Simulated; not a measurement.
# Hf2Si: element swaps in one structure

The task here is to estimate one member of a computed series from the others.

Method: DFT PBEsol, scalar-relativistic, plane waves, PAW.

1 further run of the same task is left out (set aside as unsound or not needed).

### The structure to begin with

The structure is tetragonal, space group I4/mcm (No. 140). Conventional cell: a = 6.511 Å, b = 6.511 Å, c = 5.143 Å, α = 90.00°, β = 90.00°, γ = 90.00°. Hf (site symmetry m2m) is surrounded by 4 Si at 2.77 Å and 3 Hf at 2.89 to 3.09 Å. Around Si (site symmetry 422) lie 2 Si at 2.57 Å and 8 Hf at 2.77 Å.

As a file:

```xyz
6
Lattice="-3.2553 3.2553 2.5716 3.2553 -3.2553 2.5716 3.2553 3.2553 -2.5716" Properties=species:S:1:pos:R:3 pbc="T T T"
Hf    1.0205    2.2348    2.5716
Hf    2.2348   -1.0205    2.5716
Hf    2.2348    1.0205    0.0000
Hf    1.0205    4.2759    0.0000
Si    0.0000    0.0000    3.8574
Si    0.0000    0.0000    1.2858
```

It goes back to an entry of the Materials Project, which need not be the stable form.

This cell was relaxed beforehand with the same method: volume 18.17 Å³/atom, gap on the mesh none (metal).

The first run:

File input.yaml:

```yaml
crystal:
  lattice:
    - [-2.9703317965, 2.9703317965, 2.3464710027]
    - [2.9703317965, -2.9703317965, 2.3464710027]
    - [2.9703317965, 2.9703317965, -2.3464710027]
  atoms:
    - { symbol: Pb, position: [0.8432528485, 0.6567471515, 0.5] }
    - { symbol: Pb, position: [0.3432528485, 0.8432528485, 0.186505697] }
    - { symbol: Pb, position: [0.1567471515, 0.3432528485, 0.5] }
    - { symbol: Pb, position: [0.6567471515, 0.1567471515, 0.813494303] }
    - { symbol: Si, position: [0.75, 0.75, 0.0] }
    - { symbol: Si, position: [0.25, 0.25, 0.0] }
basis:
  ecutwfc: 420
kpoints:
  mp_grid: { grid: [6, 6, 6] }
hamiltonian:
  xc: pbesol
scf:
  occupations: { method: gaussian, width: 0.1 }
output:
  forces: true
  stress: true
  eigenvalues: true
```

Launch:

```console
$ dft run input.yaml --threads 1 --pin off --max-ram 2560MiB --backend cpu --events-out ev --progress --plain --runs-dir out
```

Steps of the session up to this table: Quick check of gap, pressure and forces (SiPb2); Coarse relaxation (SiPb2); Full relaxation (SiPb2); Probe: one point at the start (Hf2C); Rough relaxation on the coarse mesh (Hf2C); The relaxation (Hf2C).

One table of the session follows, with a row left open; its other results are not shown here.

Lengths are those of the vectors of the cell that was run:

```
   swap  volume (Å³/atom)  a (Å)  b (Å)  c (Å)
   none             18.17  5.273  5.273  5.273
Si → Pb             22.51  5.640  5.640  5.640
Hf → Ta             15.82  5.018  5.018  5.018
Hf → Pb                 ?      ?      ?      ?
 Si → C             14.28  4.831  4.831  4.831
```

**Question.** Estimate the row for Hf → Pb.

The run gave: volume (Å³/atom): 25.47; a (Å): 5.938; b (Å): 5.938; c (Å): 5.938. In the column «volume (Å³/atom)» it is the highest.

Lengths are those of the computed cell. Rows of earlier swaps come from the sessions before.

Wall time of the runs with 6 atoms in the input: PBEsol single point (2 runs), 7.6 to 11 s each; PBEsol cell relaxation (7 runs), 62 s to 4.3 min each. They ran on one thread of AMD EPYC 7R43 (Zen 3) or Arm Neoverse V2. Each time covers all that its run computed. The hosts were shared with other jobs. The program was a development build.
